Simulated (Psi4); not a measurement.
# MnH (SMILES [H][Mn]): levels of theory compared

We compute a comparison of 3 runs (U-r2SCAN-D3(BJ)+ATM/aug-cc-pVQZ, U-r2SCAN/aug-cc-pVQZ, ROMP2/3-21G) of MnH. 

Program for the calculation: Psi4 1.11.

## (1) The structure to begin with

MnH: 2 atoms, total charge 0, spin state septet. As SMILES, `[H][Mn]`. Geometry: a GFN2-xTB relaxation, a rough one for these elements and not checked as a minimum.

Bond lengths: Mn1–H2 1.624 Å.

## (2) Energy and forces at U-r2SCAN-D3(BJ)+ATM/aug-cc-pVQZ (density fitting) (run 1)

Input file hmn.xyz:

```xyz
2
HMn
Mn     0.000300     0.005880    -0.812040
H     -0.000300    -0.005880     0.812040
```

Input file run.py:

```python
import psi4

psi4.set_memory(1600000000)
psi4.set_num_threads(1)
psi4.set_output_file('run.log', False)

with open('hmn.xyz') as f:
    atoms = ''.join(f.readlines()[2:])
m = psi4.geometry('0 7\n' + atoms + '')

psi4.set_options(dict(basis='aug-cc-pVQZ', reference='uks', scf_type='df'))

E, wfn = psi4.gradient('R2SCAN-D3BJATM', molecule=m, return_wfn=True)
print('gradient / Eh bohr^-1')
print(E.np.round(6))
print(f'energy = {wfn.energy():.10f} Eh')
```

Started as:

```sh
$ python run.py
```

run.log:

```text
[...]
  Running in c2v symmetry.
[...]
  Nuclear repulsion =    8.145585532854618
[...]
  Multiplicity = 7
[...]
  Nalpha       = 16
  Nbeta        = 10
[...]
    Number of basis functions: 186
[...]
   @DF-UKS iter   1: -1150.47710394760111    1.60016e-01   2.11038e-02 ADIIS/DIIS
[...]
   @DF-UKS iter  13: -1151.55114085359583   -4.43379e-11   8.00171e-09 DIIS
[...]
   @S^2 Observed:                1.200579767E+01
[...]
    Orbital Energies [Eh]
    ---------------------
    Alpha Occupied:
       1A1  -235.058749     2A1   -27.242582     1B2   -23.288593
       1B1   -23.288593     3A1   -23.284486     4A1    -3.268544
       2B2    -2.128571     2B1    -2.128571     5A1    -2.115536
       6A1    -0.343537     7A1    -0.327578     1A2    -0.327578
       3B2    -0.320520     3B1    -0.320520     8A1    -0.261885
       9A1    -0.149846
    Alpha Virtual:
       4B2    -0.063331     4B1    -0.063331    10A1     0.017569
      11A1     0.032015     5B1     0.037643     5B2     0.037643
      12A1     0.049816    13A1     0.056376     2A2     0.056387
[...]
  @DF-UKS Final Energy: -1151.55114085359583
   => Energetics <=
    Nuclear Repulsion Energy =              8.1455855328546178
    One-Electron Energy =               -1601.9972261470907142
    Two-Electron Energy =                 494.7564519122513502
    DFT Exchange-Correlation Energy =     -52.4558513675912010
    Empirical Dispersion Energy =          -0.0001007840199601
    VV10 Nonlocal Energy =                  0.0000000000000000
    Total Energy =                      -1151.5511408535958253
[...]
 Multipole Moments:
 ------------------------------------------------------------------------------------
     Multipole            Electronic (a.u.)      Nuclear  (a.u.)        Total (a.u.)
 ------------------------------------------------------------------------------------
 L = 1.  Multiply by 2.5417464519 to convert [e a0] to [Debye]
 Dipole X            :          0.0000000           -0.0000000           -0.0000000
 Dipole Y            :          0.0000000            0.0000000            0.0000000
 Dipole Z            :         -1.9340280            1.6316460           -0.3023820
 Magnitude           :                                                    0.3023820
[...]
  -Total Gradient:
     Atom            X                  Y                   Z
    ------   -----------------  -----------------  -----------------
       1       -0.000000000000     0.000000000000     0.019425907522
       2        0.000000000000    -0.000000000000    -0.018476327978
[...]
```

The script printed:

```text
gradient / Eh bohr^-1
[[-0.        0.        0.019426]
 [ 0.       -0.       -0.018476]]
energy = -1151.5511408536 Eh
```

Run time: 84 s. Hardware: 1 thread of Intel Xeon Platinum 8488C (Sapphire Rapids), shared host; peak memory 1.7 GiB.

## (3) Energy and forces at U-r2SCAN/aug-cc-pVQZ (density fitting) (run 2)

Input file hmn.json:

```json
{
 "schema_name": "qcschema_input",
 "schema_version": 1,
 "molecule": {
  "schema_name": "qcschema_molecule",
  "schema_version": 2,
  "symbols": ["Mn", "H"],
  "geometry": [0.00056692, 0.01111159, -1.5345332, -0.00056692, -0.01111159, 1.5345332],
  "molecular_charge": 0,
  "molecular_multiplicity": 7
 },
 "driver": "gradient",
 "model": {
  "method": "r2scan",
  "basis": "aug-cc-pVQZ"
 },
 "keywords": {
  "reference": "uks",
  "scf_type": "df"
 }
}
```

Started as:

```sh
$ psi4 --qcschema hmn.json -n 1 --memory 1600MB
```

stdout:

```text
[...]
  Running in c2v symmetry.
[...]
  Nuclear repulsion =    8.145585548317648
[...]
  Multiplicity = 7
[...]
  Nalpha       = 16
  Nbeta        = 10
[...]
    Number of basis functions: 186
[...]
   @DF-UKS iter   1: -1150.47700329843792    1.60015e-01   2.11038e-02 ADIIS/DIIS
[...]
   @DF-UKS iter  13: -1151.55104006875285   -4.45652e-11   8.00171e-09 DIIS
[...]
   @S^2 Observed:                1.200579767E+01
[...]
    Orbital Energies [Eh]
    ---------------------
    Alpha Occupied:
       1A1  -235.058749     2A1   -27.242582     1B2   -23.288593
       1B1   -23.288593     3A1   -23.284486     4A1    -3.268544
       2B2    -2.128571     2B1    -2.128571     5A1    -2.115536
       6A1    -0.343537     7A1    -0.327578     1A2    -0.327578
       3B2    -0.320520     3B1    -0.320520     8A1    -0.261885
       9A1    -0.149846
    Alpha Virtual:
       4B2    -0.063331     4B1    -0.063331    10A1     0.017569
      11A1     0.032015     5B1     0.037643     5B2     0.037643
      12A1     0.049816    13A1     0.056376     2A2     0.056387
[...]
  @DF-UKS Final Energy: -1151.55104006875285
   => Energetics <=
    Nuclear Repulsion Energy =              8.1455855483176478
    One-Electron Energy =               -1601.9972261786238050
    Two-Electron Energy =                 494.7564519295392529
    DFT Exchange-Correlation Energy =     -52.4558513679860141
    Empirical Dispersion Energy =           0.0000000000000000
    VV10 Nonlocal Energy =                  0.0000000000000000
    Total Energy =                      -1151.5510400687528545
[...]
 Multipole Moments:
 ------------------------------------------------------------------------------------
     Multipole            Electronic (a.u.)      Nuclear  (a.u.)        Total (a.u.)
 ------------------------------------------------------------------------------------
 L = 1.  Multiply by 2.5417464519 to convert [e a0] to [Debye]
 Dipole X            :          0.0000000            0.0000000            0.0000000
 Dipole Y            :          0.0000000            0.0000000            0.0000000
 Dipole Z            :         -1.9340280            1.6316460           -0.3023819
 Magnitude           :                                                    0.3023819
[...]
  -Total Gradient:
     Atom            X                  Y                   Z
    ------   -----------------  -----------------  -----------------
       1       -0.000000000000     0.000000000000     0.019348124598
       2        0.000000000000    -0.000000000000    -0.018398545056
[...]
```

The result, in JSON:

```text
{
 "driver": "gradient",
 "model": {
  "method": "r2scan",
  "basis": "aug-cc-pVQZ"
 },
 "success": true,
 "return_result": [-5.048709793414476e-29, 0.0, 0.019348124598415464, 0.0, -9.860761315262648e-32, -0.018398545056203253],
 "properties": {
  "calcinfo_nbasis": 186,
  "calcinfo_nmo": 186,
  "calcinfo_nalpha": 16,
  "calcinfo_nbeta": 10,
  "calcinfo_natom": 2,
  "nuclear_repulsion_energy": 8.145585548317648,
  "return_energy": -1151.5510400687529,
  "return_gradient": [-5.048709793414476e-29, 0.0, 0.019348124598415464, 0.0, -9.860761315262648e-32, -0.018398545056203253],
  "scf_one_electron_energy": -1601.9972261786238,
  "scf_two_electron_energy": 494.75645192953925,
  "scf_xc_energy": -52.455851367986014,
  "scf_dipole_moment": [1.1088183137774127e-68, 0.0, -0.3023819473591536],
  "scf_total_energy": -1151.5510400687529,
  "scf_total_gradient": [-5.048709793414476e-29, 0.0, 0.019348124598415464, 0.0, -9.860761315262648e-32, -0.018398545056203253],
  "scf_iterations": 13
 }
}
```

Wall time 82 s (1 thread of Intel Xeon Platinum 8488C (Sapphire Rapids), shared host); peak memory 1.7 GiB.

## (4) The energy at ROMP2/3-21G (sfX2C, fitted SCF) (run 3)

Input file input.json:

```json
{
  "schema_name": "qcschema_input",
  "schema_version": 1,
  "molecule": {
    "schema_name": "qcschema_molecule",
    "schema_version": 2,
    "symbols": ["Mn", "H"],
    "geometry": [0.00056692, 0.01111159, -1.5345332, -0.00056692, -0.01111159, 1.5345332],
    "molecular_charge": 0,
    "molecular_multiplicity": 7,
    "fix_com": true,
    "fix_orientation": true
  },
  "driver": "energy",
  "model": {
    "method": "mp2",
    "basis": "3-21G"
  },
  "keywords": {
    "reference": "rohf",
    "scf_type": "df",
    "freeze_core": true,
    "mp2_type": "conv",
    "relativistic": "x2c"
  }
}
```

Started as:

```sh
$ psi4 --qcschema input.json -n 1 --memory 1600MB
```

stdout:

```text
[...]
  Running in c1 symmetry.
[...]
  Nuclear repulsion =    8.145585548317648
[...]
  Multiplicity = 7
[...]
  Nalpha       = 16
  Nbeta        = 10
[...]
    Number of basis functions: 31
[...]
    WARNING: The X2C and Dirac Hamiltonians have substatially different eigenvalues!
             This is probably caused by the recontraction of the basis set.
[...]
   @DF-ROHF iter   1: -1150.50960438782454   -1.54833e+00   2.35592e-02 DIIS
[...]
   @DF-ROHF iter  19: -1150.93194319848362    2.27374e-13   4.73327e-09 DIIS
[...]
    Orbital Energies [Eh]
    ---------------------
    Doubly Occupied:
       1A   -240.763712     2A    -29.388835     3A    -24.785251
       4A    -24.785251     5A    -24.784844     6A     -3.864207
       7A     -2.468692     8A     -2.468692     9A     -2.464919
      10A     -0.407172
    Singly Occupied:
      11A     -0.112187    12A     -0.081536    13A     -0.081536
      14A     -0.075459    15A     -0.075459    16A     -0.061548
[...]
  @DF-ROHF Final Energy: -1150.93194319848362
   => Energetics <=
    Nuclear Repulsion Energy =              8.1455855483176478
    One-Electron Energy =               -1602.6054042921969085
    Two-Electron Energy =                 443.5278755453955455
    Total Energy =                      -1150.9319431984836228
[...]
 Multipole Moments:
 ------------------------------------------------------------------------------------
     Multipole            Electronic (a.u.)      Nuclear  (a.u.)        Total (a.u.)
 ------------------------------------------------------------------------------------
 L = 1.  Multiply by 2.5417464519 to convert [e a0] to [Debye]
 Dipole X            :         -0.0134284            0.0136061            0.0001777
 Dipole Y            :         -0.2631958            0.2666782            0.0034823
 Dipole Z            :         36.3478811          -36.8287968           -0.4809157
 Magnitude           :                                                    0.4809284
[...]
	SCS-MP2 Total Energy (a.u.)        : -1150.95945389155941
	SOS-MP2 Total Energy (a.u.)        : -1150.94921056430189
	SCSN-MP2 Total Energy (a.u.)       : -1150.98376841953086
[...]
	SOS-PI-MP2 Total Energy (a.u.)     : -1150.95208845860498
[...]
	MP2 Total Energy (a.u.)            : -1150.97600678874687
[...]
```

The result, in JSON:

```text
{
 "driver": "energy",
 "model": {
  "method": "mp2",
  "basis": "3-21G"
 },
 "success": true,
 "return_result": -1150.9760067887469,
 "properties": {
  "calcinfo_nbasis": 31,
  "calcinfo_nmo": 31,
  "calcinfo_nalpha": 16,
  "calcinfo_nbeta": 10,
  "calcinfo_natom": 2,
  "nuclear_repulsion_energy": 8.145585548317648,
  "return_energy": -1150.9760067887469,
  "scf_one_electron_energy": -1602.605404292197,
  "scf_two_electron_energy": 443.52787554539555,
  "scf_dipole_moment": [0.00017767284249172073, 0.0034823107861020053, -0.4809157144898535],
  "scf_total_energy": -1150.9319431984836,
  "scf_iterations": 19,
  "mp2_same_spin_correlation_energy": -0.029146187235700734,
  "mp2_opposite_spin_correlation_energy": -0.014389471515187173,
  "mp2_singles_energy": -0.0005279315124090315,
  "mp2_doubles_energy": -0.043535658750887905,
  "mp2_correlation_energy": -0.04406359026324935,
  "mp2_total_energy": -1150.9760067887469
 }
}
```

It took 2.1 s on 1 thread of Intel Xeon Platinum 8488C (Sapphire Rapids), shared host; peak memory 0.2 GiB.

## (5) All runs side by side

```
run                                              level      task  Cartesian functions  frozen core orbitals   energy (Eh)  dipole moment (D)  HOMO energy (eV)  LUMO energy (eV)  wall time
  1  U-r2SCAN-D3(BJ)+ATM/aug-cc-pVQZ (density fitting)  gradient                   no                     0  -1151.551141               0.77             -4.08             -2.62       84 s
  2             U-r2SCAN/aug-cc-pVQZ (density fitting)  gradient                   no                     0  -1151.551040               0.77             -4.08             -2.62       82 s
  3                    ROMP2/3-21G (sfX2C, fitted SCF)    energy                  yes                     9  -1150.976007                  –                 –                 –      2.1 s
```

## (6) Summary of results

| quantity | value |
| --- | --- |
| run 3: total energy | -1150.97601 Eh |
| run 3: correlation energy (9 core orbitals frozen) | -44.1 mEh |

What this shows: Some runs of one species differ in core potentials or relativity; totals across that change don't compare. All runs together took 2.8 min, the longest 84 s.
